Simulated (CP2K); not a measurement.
# CH3BFN (SMILES C=NBF) at GFN1-xTB

Aim: the energy change on altering one bond length of CH3BFN at GFN1-xTB, from 2 runs. 

The calculation is run with CP2K 2026.2.

2 further runs of the same task are left out: 2 set aside as unsound or not needed.

### Step 1. Starting point

The species is CH3BFN (7 atoms), meant as a singlet with charge 0. SMILES: `C=NBF`. Geometry: relaxed at GFN2-xTB. This is one conformer, not always the lowest.

Bond lengths: C1–N2 1.236 Å, N2–B3 1.352 Å, B3–F4 1.335 Å, C1–H5 1.090 Å, C1–H6 1.090 Å, B3–H7 1.172 Å. Angles: C1–N2–B3 176.6°, N2–B3–F4 119.7°, N2–C1–H5 121.7°, N2–C1–H6 121.6°, N2–B3–H7 121.0°, F4–B3–H7 119.3°, H5–C1–H6 116.7°.

### Step 2. Energy and forces at GFN1-xTB

Input file gas.inp:

```
&GLOBAL
  PROJECT gas
  RUN_TYPE ENERGY_FORCE
  PRINT_LEVEL MEDIUM
&END GLOBAL
&FORCE_EVAL
  METHOD Quickstep
  &DFT
    # Quickstep
    &QS
      METHOD XTB
      EPS_DEFAULT 1.0E-10
      &XTB
        GFN_TYPE TBLITE
        &TBLITE
          METHOD GFN1
        &END TBLITE
        CHECK_ATOMIC_CHARGES F
      &END XTB
    &END QS
    &POISSON
      PERIODIC NONE
      POISSON_SOLVER ANALYTIC
    &END POISSON
    # SCF settings
    &SCF
      SCF_GUESS ATOMIC
      EPS_SCF 1.0E-07
      MAX_SCF 150
      ADDED_MOS 4
      &DIAGONALIZATION
        ALGORITHM STANDARD
      &END DIAGONALIZATION
      &MIXING
        METHOD DIRECT_P_MIXING
        ALPHA 0.4
      &END MIXING
      &SMEAR ON
        METHOD FERMI_DIRAC
        ELECTRONIC_TEMPERATURE [K] 300
      &END SMEAR
    &END SCF
    &PRINT
      &MOMENTS
        PERIODIC F
        REFERENCE COM
        MAX_MOMENT 1
      &END MOMENTS
      &MO ON
        ENERGIES T
        OCCUPATION_NUMBERS T
        NDIGITS 6
        &EACH
          QS_SCF 0
        &END EACH
        ADD_LAST NUMERIC
      &END MO
      &HIRSHFELD OFF
      &END HIRSHFELD
    &END PRINT
  &END DFT
  # atoms, cell and kinds
  &SUBSYS
    &CELL
      ABC 13.2 13.5 12.2
      PERIODIC NONE
    &END CELL
    &COORD
      C     -0.834300     0.998700     0.070240
      N     -0.041970     0.053820    -0.016830
      B      0.822140    -0.985860    -0.032830
      F      1.265480    -1.459630    -1.199990
      H     -1.912580     0.842590     0.077400
      H     -0.488630     2.029820     0.137950
      H      1.189870    -1.479450     0.964070
    &END COORD
    &TOPOLOGY
      &CENTER_COORDINATES
      &END CENTER_COORDINATES
    &END TOPOLOGY
  &END SUBSYS
  # extra output
  &PRINT
    &FORCES ON
    &END FORCES
  &END PRINT
&END FORCE_EVAL
```

The run is started by

```console
$ OMP_NUM_THREADS=1 cp2k.psmp gas.inp > gas.out
```

Log:

```text
CP2K| version string:                                       CP2K version 2026.2
[...]
 GLOBAL| Method name                                                        CP2K
[...]
 GLOBAL| Run type                                                   ENERGY_FORCE
[...]
                             - Atoms:                                          7
[...]
                             - Spherical basis functions:                     22
[...]
 Number of electrons:                                                         22
[...]
  *** SCF run converged in    13 steps ***
[...]
  Fermi energy:                                                -0.32218285810090
[...]
 TB_DIPOLE| Moment [Debye]         -1.51795881       1.74512264       1.48801179
 TB_DIPOLE| Derivative [a.u.]       0.00000000       0.00000000       0.00000000
[...]
 ENERGY| Total FORCE_EVAL ( QS ) energy [hartree]            -13.471983505778210
 FORCES| Atomic forces [hartree/bohr]
 FORCES|   Atom     x               y               z               |f|
 FORCES|      1 -7.17485257E-03  8.76589526E-03  7.01921869E-04   1.13495429E-02
 FORCES|      2  1.35123790E-03 -1.50164823E-03 -3.06654443E-03   3.67212282E-03
 FORCES|      3  5.11317159E-03 -6.59736447E-03  7.25363667E-03   1.10582542E-02
 FORCES|      4  2.85797561E-03 -2.97838234E-03 -8.60556930E-03   9.54434958E-03
 FORCES|      5 -2.70693339E-03  1.89234529E-03  3.15587163E-04   3.31783881E-03
 FORCES|      6 -1.46867413E-03  2.98108396E-03  3.81630701E-04   3.34507208E-03
 FORCES|      7  2.02807499E-03 -2.56192947E-03  3.01933732E-03   4.44892893E-03
 FORCES| Sum    -1.45716772E-16  5.63785130E-18  1.84314369E-16
 FORCES| Total atomic force                                       2.35025424E-16
[...]
```

Run time: 0.28 s. Hardware: 1 thread of Arm Neoverse V1, shared host.

### Step 3. The distorted shape

Input file gas.inp:

```
&GLOBAL
  PROJECT_NAME gas
  RUN_TYPE ENERGY_FORCE
  PRINT_LEVEL MEDIUM
&END
&FORCE_EVAL
  METHOD Quickstep
  &DFT
    # Quickstep
    &QS
      METHOD XTB
      EPS_DEFAULT 1.0E-10
      &XTB
        GFN_TYPE TBLITE
        &TBLITE
          METHOD GFN1
        &END
        CHECK_ATOMIC_CHARGES F
      &END
    &END
    &POISSON
      PERIODIC NONE
      POISSON_SOLVER ANALYTIC
    &END
    &SCF
      SCF_GUESS ATOMIC
      EPS_SCF 1.0E-07
      MAX_SCF 150
      ADDED_MOS 4
      &DIAGONALIZATION
        ALGORITHM STANDARD
      &END
      &MIXING
        METHOD DIRECT_P_MIXING
        ALPHA 0.4
      &END
      &SMEAR ON
        METHOD FERMI_DIRAC
        ELECTRONIC_TEMPERATURE [K] 300
      &END
    &END
    # extra output
    &PRINT
      &MOMENTS
        PERIODIC F
        REFERENCE COM
        MAX_MOMENT 1
      &END
      &MO ON
        ENERGIES T
        OCCUPATION_NUMBERS T
        NDIGITS 6
        &EACH
          QS_SCF 0
        &END
        ADD_LAST NUMERIC
      &END
      &HIRSHFELD OFF
      &END
    &END
  &END
  # structure
  &SUBSYS
    # vacuum box
    &CELL
      ABC 13.1 13.4 12.2
      PERIODIC NONE
    &END
    &COORD
      C     -0.755085     0.904234     0.061535
      N     -0.041970     0.053820    -0.016830
      B      0.822140    -0.985860    -0.032830
      F      1.265480    -1.459630    -1.199990
      H     -1.833365     0.748124     0.068695
      H     -0.409415     1.935354     0.129245
      H      1.189870    -1.479450     0.964070
    &END
    &TOPOLOGY
      &CENTER_COORDINATES
      &END
    &END
  &END
  # extra output
  &PRINT
    &FORCES ON
    &END
  &END
&END
```

The run is started by

```console
$ OMP_NUM_THREADS=1 cp2k.psmp gas.inp > gas.out
```

Log:

```text
CP2K| version string:                                       CP2K version 2026.2
[...]
 GLOBAL| Method name                                                        CP2K
[...]
 GLOBAL| Run type                                                   ENERGY_FORCE
[...]
                             - Atoms:                                          7
[...]
                             - Spherical basis functions:                     22
[...]
 Number of electrons:                                                         22
[...]
  *** SCF run converged in    12 steps ***
[...]
  Fermi energy:                                                -0.27913099075563
[...]
 TB_DIPOLE| Moment [Debye]         -1.45901985       1.67625141       1.46197239
 TB_DIPOLE| Derivative [a.u.]       0.00000000       0.00000000       0.00000000
[...]
 ENERGY| Total FORCE_EVAL ( QS ) energy [hartree]            -13.436948096557739
 FORCES| Atomic forces [hartree/bohr]
 FORCES|   Atom     x               y               z               |f|
 FORCES|      1 -1.86410047E-01  2.22576911E-01  2.01012284E-02   2.91021041E-01
 FORCES|      2  1.92154106E-01 -2.29110219E-01 -2.38700315E-02   2.99974117E-01
 FORCES|      3  8.63951741E-03 -1.08865212E-02  8.46585735E-03   1.62735474E-02
 FORCES|      4  3.03890131E-03 -3.14136744E-03 -9.67395348E-03   1.06154833E-02
 FORCES|      5 -1.35666224E-02  8.34415581E-03  9.22897581E-04   1.59539938E-02
 FORCES|      6 -5.91440084E-03  1.48038521E-02  1.26313164E-03   1.59915501E-02
 FORCES|      7  2.05854555E-03 -2.58681124E-03  2.79087001E-03   4.32644861E-03
 FORCES| Sum     1.33140027E-16  8.63024929E-17 -1.38777878E-16
 FORCES| Total atomic force                                       2.10792994E-16
[...]
```

It took 0.26 s on 1 thread of Arm Neoverse V1, shared host.

### Step 4. What came out

At GFN1-xTB:

```
                                                         quantity         value
                                        first shape: total energy  -13.47198 Eh
           first shape: dipole moment (from atomic charges alone)        2.75 D
                                         first shape: HOMO energy     -11.62 eV
                                         first shape: LUMO energy      -7.87 eV
                                       first shape: HOMO–LUMO gap       3.75 eV
                            first shape: largest force on an atom    0.584 eV/Å
                                    distorted shape: total energy  -13.43695 Eh
       distorted shape: dipole moment (from atomic charges alone)        2.66 D
                                     distorted shape: HOMO energy     -11.37 eV
                                     distorted shape: LUMO energy      -6.70 eV
                                   distorted shape: HOMO–LUMO gap       4.67 eV
                        distorted shape: largest force on an atom   15.425 eV/Å
energy change with the C1–N2 bond shortened from 1.236 to 1.113 Å      0.953 eV
```

What this shows: With the C1–N2 bond shortened from 1.236 to 1.113 Å the energy rises by 0.95 eV (92.0 kJ/mol). The first shape isn't relaxed at this level, so the change isn't measured from a minimum. The largest force (first shape) is 0.58 eV/Å: the shape isn't a stationary point for this species at this level. The dipole (first shape) comes from point charges on the atoms alone, without atomic dipoles, so it is partial. The dipole (distorted shape) comes from point charges on the atoms alone, without atomic dipoles, so it is partial.
